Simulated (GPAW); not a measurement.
The system is GaF.

```
CELL_PARAMETERS angstrom
3.16592 0.00000 0.00000
0.00000 3.16592 0.00000
0.00000 0.00000 3.16592
ATOMIC_POSITIONS crystal
Ga 0.00000 0.00000 0.00000
F 0.50000 0.50000 0.50000
```

The cell was built by a generator and needn't be a form met in nature.

* Program: GPAW 26.7.0
* Task: relaxation of cell and atoms
* Functional: RPBE
* Dispersion: D3(BJ)+ATM
* Potentials or basis: the program's PAW data sets (release 1.2.1) made for this functional
* Cutoff: 800 eV
* Basis: pw
* k mesh: 8 × 8 × 8
* Occupations: fermi-dirac, width 0.05 eV
* Spin: no spin polarisation

At the start: pressure 28.1 GPa; volume 15.87 Å³/atom.

Problem. How do energy, volume and symmetry change on relaxing?

Solution. Over 5 steps the energy falls by 106.4 meV/atom and the volume is 16.69 Å³/atom (+5.2 %); space group Pm-3m (No. 221, to 0.05 Å).

Step by step:
```tsv
step	energy change (eV)	largest force (eV/Å)	pressure (GPa)	volume (Å³)
1	0.0000	0.0000	28.14	31.73
2	-0.2113	0.0000	-3.09	33.69
3	-0.2130	0.0000	-1.25	33.48
4	-0.2129	0.0000	0.64	33.34
5	-0.2128	0.0000	-0.07	33.38
```

Final structure:
```
Ga F
1.0
     3.21989    0.00000    0.00000
     0.00000    3.21989    0.00000
     0.00000    0.00000    3.21989
Ga F
1 1
Direct
  0.00000 0.00000 0.00000
  0.50000 0.50000 0.50000
```

Caveat: the data sets keep Ga 3d, Li 1s and Be 1s frozen, and some such compounds lay over 1.5 % in volume off other programs; the real-space grid changes only in steps as the cell moves.

The GPAW run behind this (2 atoms in its input) took 73 s (wall time) on one thread of Arm Neoverse V1. The host was shared with other jobs, which can slow a run.
